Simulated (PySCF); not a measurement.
# C5H2NO5W ([W(NH2)(CO)5]-): the cost of one run

The runs use PySCF 2.14.0, with density-fitted response routines of our own; the level of theory stands in each step. All values are computed, except where a source is named. Atoms count from 0, in the outputs and in this text.

## 1. The starting structure

14 atoms, charge -1, multiplicity 1; geometry from: GFN2-xTB. The atoms were then displaced at random by about 0.03 Å, so the start is not that level's minimum.

Bonds of the start (Å): W0–N1 2.31, W0–C4 2.00, W0–C6 1.95, W0–C8 2.16, W0–C10 2.05, W0–C12 1.89, N1–H2 1.02, N1–H3 0.99, C4–O5 1.14, C6–O7 1.18, C8–O9 1.20, C10–O11 1.16, C12–O13 1.17.

## 2. Relaxing the molecule at PBE0-D3(BJ)/def2-SVP

The job: settings as JSON, then the geometry in Å.

```
{"job": {"xc": "PBE0", "basis": "def2-SVP", "d3": "d3bj", "grid": 1, "maxiter": 40, "shake": 0.03, "kind": "geom"}, "charge": -1, "multiplicity": 1}
W      0.235840    -0.080020    -0.303330
N     -0.641040    -0.005330     1.827940
H     -0.825090     0.817580     2.406830
H     -0.678260    -0.813990     2.400590
C      0.323110    -0.031530    -2.299930
O      0.450200    -0.001360    -3.430820
C      2.179360    -0.032650    -0.462850
O      3.353530    -0.029620    -0.544290
C     -1.658370     0.045280     0.734570
O     -2.827880     0.066510     1.018810
C      0.079200     1.968640    -0.295080
O      0.037690     3.129830    -0.341860
C      0.001500    -1.952580    -0.339640
O     -0.049230    -3.124580    -0.327720
```

The run is started by

```sh
$ OMP_NUM_THREADS=1 python probes_run.py task.json out
```

This one command runs all jobs of the session in turn.

Q: Estimate the wall time and peak memory of this first job on 1 thread of Arm Neoverse V1, shared host.

About 5.4 min, with a peak of 0.89 GiB.
